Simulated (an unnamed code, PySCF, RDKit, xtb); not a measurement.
**Solving CH6AlNZn, step by step**

Task: start from the formula CH6AlNZn, draw up candidate structures, narrow them down in stages, and characterise the one that lies lowest at 298.15 K.

The funnel: GFN2-xTB relaxations, single points with a density functional, relaxations at B3LYP/6-31G*, harmonic vibrations, and a last energy at a higher level. All values are calculated.

7 further runs of the same task are left out: 7 set aside as unsound or not needed.

## Step 1: Drawing up candidates

A program enumerates the bonding patterns with one Lewis structure each (two rings at most, one unusual centre or charged pair), with their diastereomers. O–O, O–halogen and N–halogen bonds and N–N–N chains are not drawn. That gives 70 candidates.

c017 [ZnH][N@@H+]1[CH2][AlH2-]1; c030 C=[N+]([AlH2])[ZnH2-]; c032 [CH2]1[AlH2-][NH2+][Zn]1; c076 [CH3][Al]([NH2])[ZnH]; c091 [CH2+][Zn-]([NH2])[AlH2]; c110 C[NH][AlH][ZnH]; c158 N[CH2][Al+][ZnH2-]; c175 [AlH2][N@@H+]1[CH2][ZnH-]1; c179 [CH2-][NH2+][AlH][ZnH]; c186 C=[NH+][ZnH-][AlH2]; c195 C=[NH+][AlH2-][ZnH]; c225 C[N@@H+]1[AlH2-][Zn]1; c248 [CH3][Zn-]([NH2])[AlH+]; c253 C=[N+]([AlH3-])[ZnH]; c254 [CH2]1[AlH][NH2+][ZnH-]1; c261 [NH3+][CH-][Zn][AlH2]; c265 [CH3][ZnH-][NH2+][Al] (triplet); c267 [CH3][Zn][NH][AlH2]; c279 [AlH2][CH2][NH][ZnH]; c282 C[NH][Al+][ZnH2-]; c286 [AlH3-]/[NH+]=[CH]\[ZnH]; c305 N[CH2][AlH][ZnH]; c315 [CH3][Zn-]1[NH2+][AlH]1; c321 C[NH2+][ZnH-][Al] (triplet); c333 [AlH2][NH][CH2][ZnH]; c336 N[C@H]([AlH2])[ZnH]; c355 [Al][CH2][NH2+][ZnH2-] (triplet); c382 [ZnH][C@@H]1[NH2+][AlH2-]1; c389 [CH2]1[NH2+][ZnH-][AlH]1; c398 [NH3+][Zn-]1[CH2][AlH]1; c458 [CH3][Zn][AlH][NH2]; c474 [NH2][AlH][CH2][ZnH]; c475 [CH3][Zn-]([NH3+])[Al] (triplet); c499 C[N@@H+]1[AlH][ZnH-]1; c558 [AlH2][CH-][NH2+][ZnH]; c559 [AlH2][C@@H]1[NH2+][ZnH-]1; c580 [CH3][AlH][Zn][NH2]; c595 [ZnH2-][N@@H+]1[CH2][AlH]1; c603 [NH3+][Al@@H-]1[CH2][Zn]1; c614 [NH3+][C-]([AlH2])[ZnH]; and 30 more.

Candidates are built by distance geometry, with a force field where one applies, in up to four conformers (letters a to d). 10 starts with atoms placed at random are added, to find patterns that the rules miss.

## Step 2: First filter: tight binding

All 114 starts are relaxed the same way. One of them, c995a (enumerated, embedded by distance geometry and UFF), in full:

start.xyz

```xyz
10
c995a
C      0.318737     1.103117     1.715184
Al     1.490429     2.140836     0.475752
N      2.206003     0.886811    -0.814422
Zn     3.787496     0.928435     0.285033
H     -0.532181     0.667143     1.143888
H     -0.096576     1.813061     2.525653
H      0.952212     0.336030     2.249339
H      0.642011     3.247673    -0.234546
H      2.582113     1.511263    -1.624015
H      1.396876     0.380620    -1.206896
```

The run is started by

```sh
$ xtb start.xyz --gfn 2 --opt
```

The log of the run, shortened:

```text
* xtb version 6.7.1
[...]
          :  # basis functions                  28          :
[...]
          :  # electrons                        20          :
[...]
          :  Hamiltonian                  GFN2-xTB          :
[...]
          :  net charge                          0          :
          :  unpaired electrons                  0          :
[...]
   *** convergence criteria satisfied after 17 iterations ***
[...]
   *** GEOMETRY OPTIMIZATION CONVERGED AFTER 26 ITERATIONS ***
[...]
   *** convergence criteria satisfied after 3 iterations ***
[...]
         ::                     SUMMARY                     ::
         :::::::::::::::::::::::::::::::::::::::::::::::::::::
         :: total energy              -9.759953824923 Eh    ::
         :: gradient norm              0.000383164959 Eh/a0 ::
         :: HOMO-LUMO gap              4.861200244685 eV    ::
         ::.................................................::
         :: SCC energy                -9.876445726425 Eh    ::
         :: -> isotropic ES            0.056263269249 Eh    ::
         :: -> anisotropic ES          0.005098176891 Eh    ::
         :: -> anisotropic XC          0.004621580220 Eh    ::
         :: -> dispersion             -0.005612313904 Eh    ::
         :: repulsion energy           0.116491901502 Eh    ::
         :: add. restraining           0.000000000000 Eh    ::
         :: total charge              -0.000000000000 e     ::
         :::::::::::::::::::::::::::::::::::::::::::::::::::::
[...]
        10        2.0000           -0.3561644              -9.6917 (HOMO)
        11                         -0.1775185              -4.8305 (LUMO)
[...]
          | TOTAL ENERGY               -9.759953824923 Eh   |
          | GRADIENT NORM               0.000383164959 Eh/α |
          | HOMO-LUMO GAP               4.861200244685 eV   |
           -------------------------------------------------
[...]
```

## Step 3: The minima found

98 of the 114 relaxations converged; 32 ended on a minimum already found. 66 distinct structures remain, the lowest 22 here:

| label | start | SMILES after | spin | energy (kcal/mol) | note |
| --- | --- | --- | --- | --- | --- |
| c267a | drawn and random | [CH3][NH][AlH2][Zn] ‡ | singlet | 0.0 | bonds changed |
| c186a | drawn | [CH3][NH][AlH2][Zn] ‡ | singlet | 1.3 | bonds changed |
| c580a | drawn | [CH3][AlH]([NH2])[Zn] ‡ | singlet | 8.9 | bonds changed |
| c679a | drawn | [CH3][AlH]([NH2])[Zn] ‡ | singlet | 10.8 | bonds changed |
| c824a | drawn | [CH2]1[NH][AlH3][Zn]1 ‡ | singlet | 16.5 | bonds changed |
| c253a | drawn | [CH2][N]1[AlH2][H][ZnH]1 ‡ | singlet | 20.3 | H-bridged |
| c195a | drawn | [CH2][NH][AlH3][Zn] ‡ | singlet | 21.2 | bonds changed |
| c962a | drawn | [CH2][NH][AlH3][Zn] ‡ | singlet | 21.2 | bonds changed |
| c195b | drawn | [CH2][NH][AlH3][Zn] ‡ | singlet | 22.4 | bonds changed |
| c820a | drawn | [CH3][AlH][NH][ZnH] | singlet | 23.6 |  |
| c852a | drawn | [CH3][N]1[AlH2][ZnH]1 ‡ | singlet | 23.9 | bonds changed |
| c819b | drawn | [NH2][CH2][AlH2][Zn] ‡ | singlet | 26.4 | bonds changed |
| c885a | drawn | [Zn][AlH2]1[CH2][NH2]1 ‡ | singlet | 27.1 | bonds changed |
| c179a | drawn | [Zn][AlH2]1[CH2][NH2]1 ‡ | singlet | 28.2 | bonds changed |
| c729a | drawn | C[NH][AlH][ZnH] | singlet | 29.7 | bonds changed |
| c282a | drawn | C[NH][AlH][ZnH] | singlet | 30.8 | bonds changed |
| c286a | drawn | [CH]1[NH][AlH3][ZnH]1 ‡ | singlet | 31.0 | bonds changed |
| c862a | drawn | C[NH][AlH][ZnH] | singlet | 31.2 | bonds changed |
| c649b | drawn | [CH3][Al]([NH2])[ZnH] | singlet | 34.0 | bonds changed |
| c175b | drawn | [AlH2][NH][CH2][ZnH] | singlet | 35.4 | bonds changed |
| c333a | drawn | [AlH2][NH][CH2][ZnH] | singlet | 35.4 |  |
| c333b | drawn | [AlH2][NH][CH2][ZnH] | singlet | 35.4 |  |

‡ marks the bonded skeleton alone, with all bonds drawn single: no Lewis structure was assigned that passes a check against the bond lengths.

GFN2-xTB has no spin polarisation, so it can't rank spin states and is rough for open shells.

## Step 4: Single points on the low minima

A choice of the minima (the low ones first, few conformers of a pattern, up to a cap) and the lowest that fell apart get a single point at r2SCAN-D4/def2-SVP on the tight-binding geometry, and one at HF/STO-3G for comparison. The lowest singlets are also tried as triplets at the same geometry (label ending in t). Within 25 kcal/mol but not screened, among others: c195b. The first, c267a:

input.yaml

```yaml
crystal:
  periodic: [false, false, false]
  atoms:
    - {symbol: C, position_ang: [0.123347, 1.026511, -0.788802]}
    - {symbol: Al, position_ang: [0.991879, -1.688821, 0.072938]}
    - {symbol: "N", position_ang: [0.190805, -0.078670, 0.153657]}
    - {symbol: Zn, position_ang: [3.002791, -0.473209, -0.754511]}
    - {symbol: H, position_ang: [0.373851, 1.982058, -0.312111]}
    - {symbol: H, position_ang: [-0.866544, 1.124752, -1.245438]}
    - {symbol: H, position_ang: [0.849197, 0.841582, -1.592734]}
    - {symbol: H, position_ang: [-0.460682, 0.091577, 0.915111]}
    - {symbol: H, position_ang: [0.697002, -2.682428, -1.100574]}
    - {symbol: H, position_ang: [1.274772, -2.329591, 1.462980]}
basis:
  gaussian: {orbitals: def2-SVP}
total_charge: 0
hamiltonian: {xc: {name: r2SCAN}, dispersion: d4}
scf: {lower_state_search: off}
```

The run is started by

```sh
$ dft run input.yaml --threads 2 --pin off --max-ram 4350MiB --events-out events.jsonl --progress --plain --runs-dir runs
```

The log of the run, shortened:

```text
Warning: RAYON_NUM_THREADS=2 ignored (pool sized by the plan → 2); use --threads N
Functional definition: r2SCAN
  name "r2SCAN"
[...]
1229 factors; their error is unknown
[...]
mean field -57627.45536980 eV, -2117.7699235479 hartree, gradient 2.2e-6 eV, S^2 0.000000; 0 other end points of the search recorded, 0 dependent functions left out
reference -57627.45538484 eV, -2117.7699241008 hartree; 31, 31 occupied and 76, 76 virtual orbitals, 1229 factors
Total energy: -57627.50724904 eV, -2117.7718300748 hartree
Checks for a lower state left out: stability, starts, cluster_reference, orbital_swaps, neighbouring_geometries, increment
```

Wall time 2.5 s (2 threads of Arm Neoverse V1, shared host).

Relative energies in kcal/mol, each column from its lowest structure that stays in one piece:

| label | SMILES | spin | GFN2-xTB | HF/STO-3G | r2SCAN-D4/def2-SVP |
| --- | --- | --- | --- | --- | --- |
| c820a | [CH3][AlH][NH][ZnH] | singlet | 23.6 | 11.1 | 0.0 |
| c580a | [CH3][AlH]([NH2])[Zn] ‡ | singlet | 8.9 | 0.0 | 9.5 |
| c679a | [CH3][AlH]([NH2])[Zn] ‡ | singlet | 10.8 | 7.1 | 17.2 |
| c852a | [CH3][N]1[AlH2][ZnH]1 ‡ | singlet | 23.9 | 37.2 | 20.5 |
| c267a | [CH3][NH][AlH2][Zn] ‡ | singlet | 0.0 | 18.6 | 29.6 |
| c186a | [CH3][NH][AlH2][Zn] ‡ | singlet | 1.3 | 14.4 | 29.6 |
| c253a | [CH2][N]1[AlH2][H][ZnH]1 ‡ | singlet | 20.3 | 63.6 | 30.6 |
| c824a | [CH2]1[NH][AlH3][Zn]1 ‡ | singlet | 16.5 | 60.2 | 45.1 |
| c962a | [CH2][NH][AlH3][Zn] ‡ | singlet | 21.2 | 107.5 | 55.6 |
| c195a | [CH2][NH][AlH3][Zn] ‡ | singlet | 21.2 | 107.8 | 55.8 |
| c580at | [CH3][AlH]([NH2])[Zn] ‡ | triplet | – | – | 69.2 |
| c030a | [CH2][N][AlH2][Zn].[H][H] ‡ | singlet | 36.8 | 87.8 | 77.4 |
| c820at | [CH3][AlH][NH][ZnH] | triplet | – | – | 113.4 |

‡ marks the bonded skeleton alone, with all bonds drawn single: no Lewis structure was assigned that passes a check against the bond lengths.

Measured from c820a, GFN2-xTB misplaces c195a by 58 kcal/mol against r2SCAN-D4/def2-SVP, so minima dropped on its energies alone could hide the lowest isomer.

## Step 5: Patterns that tight binding lost

Some ordinary bonding patterns rearranged or fell apart under GFN2-xTB. Their starts are relaxed at r2SCAN-D4/def2-SVP instead (label ending in r). The first, c279ar:

input.yaml

```yaml
basis:
  gaussian: {orbitals: def2-SVP}
crystal:
  periodic: [false, false, false]
  atoms:
    - {symbol: C, position_ang: [1.214599, 0.864887, -0.326704]}
    - {symbol: Al, position_ang: [-0.298347, 1.218121, 0.916113]}
    - {symbol: "N", position_ang: [2.393777, 0.674832, 0.434015]}
    - {symbol: Zn, position_ang: [3.139734, 1.936125, 1.575129]}
    - {symbol: H, position_ang: [-0.731488, 0.139436, 1.999856]}
    - {symbol: H, position_ang: [-1.158601, 2.663656, 0.814235]}
    - {symbol: H, position_ang: [0.984753, -0.047396, -0.889340]}
    - {symbol: H, position_ang: [1.298443, 1.744323, -1.026005]}
    - {symbol: H, position_ang: [3.197247, 0.511086, -0.197277]}
    - {symbol: H, position_ang: [2.683659, 3.246833, 1.164246]}
relax: {f_tol: 0.01}
scf: {lower_state_search: off}
hamiltonian: {xc: {name: r2SCAN}, dispersion: d4}
```

The run is started by

```sh
$ dft run input.yaml --threads 2 --pin off --max-ram 4350MiB --events-out events.jsonl --progress --plain --runs-dir runs
```

The log of the run, shortened:

```text
Warning: RAYON_NUM_THREADS=2 ignored (pool sized by the plan → 2); use --threads N
[...]
[... 2 set-up lines as earlier in the session ...]
[...]
1229 factors; their error is unknown
[...]
mean field -57624.62532473 eV, -2117.6659213099 hartree, gradient 8.2e-6 eV, S^2 0.000000; 0 other end points of the search recorded, 0 dependent functions left out
[...]
reference -57624.62534158 eV, -2117.6659219292 hartree; 31, 31 occupied and 76, 76 virtual orbitals, 1229 factors
[...]
Atom 6 at     1.030395    -0.267694    -1.158818 Å, force    -0.000665     0.000497    -0.000932 eV/Å
Atom 7 at     1.298851     1.469335    -1.570414 Å, force    -0.002473    -0.001138     0.000812 eV/Å
Atom 8 at     2.678765     0.120359     0.512220 Å, force    -0.000118     0.000377     0.001220 eV/Å
Atom 9 at     2.983105     3.777746     1.779779 Å, force     0.000855     0.000958     0.001426 eV/Å
Dipole moment:     0.195817    -0.185736    -0.119284 e Å
Checks for a lower state left out: stability, starts, cluster_reference, orbital_swaps, neighbouring_geometries, increment
```

It took 71 s on 2 threads of Arm Neoverse V1, shared host.

Energies at r2SCAN-D4/def2-SVP after that relaxation, from the lowest structure of the screen (which was not relaxed at this level):

| label | SMILES | spin | energy (kcal/mol) |
| --- | --- | --- | --- |
| c279ar | [CH2]1[NH]2[ZnH][AlH2]12 ‡ | singlet | 27.6 |
| c852ar | C[N]([AlH2])[ZnH] | singlet | 18.1 |

‡ marks the bonded skeleton alone, with all bonds drawn single: no Lewis structure was assigned that passes a check against the bond lengths.

## Step 6: Relaxing the best candidates

4 candidates are relaxed at B3LYP/6-31G* (chosen among the lowest in one piece). The first, c820a:

input.yaml

```yaml
crystal:
  periodic: [false, false, false]
  atoms:
    - {symbol: C, position_ang: [0.695384, 0.990509, -2.467464]}
    - {symbol: Al, position_ang: [0.835028, 0.157683, -0.674338]}
    - {symbol: N, position_ang: [0.663842, -1.488542, -0.060724]}
    - {symbol: Zn, position_ang: [0.994810, -1.541567, 1.763969]}
    - {symbol: H, position_ang: [1.444311, 0.611148, -3.170299]}
    - {symbol: H, position_ang: [0.836410, 2.074819, -2.403584]}
    - {symbol: H, position_ang: [-0.279892, 0.820695, -2.935208]}
    - {symbol: H, position_ang: [1.179034, 1.068286, 0.567008]}
    - {symbol: H, position_ang: [0.421435, -2.324922, -0.580318]}
    - {symbol: H, position_ang: [1.278283, -1.506535, 3.227812]}
basis:
  gaussian:
    orbitals: 6-31G_st_-spherical.json
scf:
  lower_state_search: off
total_charge: 0
hamiltonian:
  xc: {name: B3LYP}
relax:
  f_tol: 0.003
```

The basis set 6-31G* is read from a file made from the Basis Set Exchange's data (not shown).

The run is started by

```sh
$ dft run input.yaml --threads 2 --pin off --max-ram 4350MiB --events-out events.jsonl --progress --plain --runs-dir runs
```

The log of the run, shortened:

```text
Warning: RAYON_NUM_THREADS=2 ignored (pool sized by the plan → 2); use --threads N
[...]
Functional definition: B3LYP
  name "B3LYP"
[...]
1043 factors; integrals over basis functions are off by at most 5.0e-4 eV
[...]
mean field -57634.82887986 eV, -2118.0408950446 hartree, gradient 2.1e-6 eV, S^2 0.000000; 0 other end points of the search recorded, 0 dependent functions left out
[...]
Atom 6 at     0.151510     0.108828    -3.051774 Å, force     0.000103    -0.000030     0.000254 eV/Å
Atom 7 at     1.808032     1.373827     0.380819 Å, force     0.000107    -0.000308    -0.000190 eV/Å
Atom 8 at     0.087343    -1.843829    -0.502225 Å, force    -0.000169     0.001220    -0.000983 eV/Å
Atom 9 at     1.156730    -2.091479     3.241519 Å, force     0.000510     0.000091    -0.000272 eV/Å
Dipole moment:    -0.150889    -0.197122    -0.199610 e Å
Checks for a lower state left out: stability, starts, cluster_reference, orbital_swaps, neighbouring_geometries, increment
```

It took 99 s on 2 threads of Arm Neoverse V1, shared host.

Energy change by step (eV): 0.0000, -0.0472, -0.0740, -0.1044, -0.1161, -0.1191, -0.1200, -0.1203, -0.1204, -0.1205, -0.1208, -0.1213, -0.1147, -0.1213, -0.1213, -0.1219, -0.1170, -0.1227, -0.1232, -0.1228, -0.1242, -0.1250, -0.1254, -0.1263, -0.1270, -0.1275, -0.1277, -0.1281, -0.1283, -0.1284.

After the run. Bond lengths: C1–Al2 1.968 Å, Al2–N3 1.789 Å, N3–Zn4 1.806 Å, C1–H5 1.098 Å, C1–H6 1.098 Å, C1–H7 1.096 Å, Al2–H8 1.596 Å, N3–H9 1.018 Å, Zn4–H10 1.524 Å. Some angles: C1–Al2–N3 123.5°, Al2–N3–Zn4 126.0°, C1–Al2–H8 122.1°, N3–Al2–H8 114.4°, Al2–C1–H5 110.9°, Al2–C1–H6 110.9°, Al2–C1–H7 113.3°, Al2–N3–H9 117.9°, Zn4–N3–H9 116.2°, N3–Zn4–H10 177.8°.

(Part 1 of 3 ends here.)
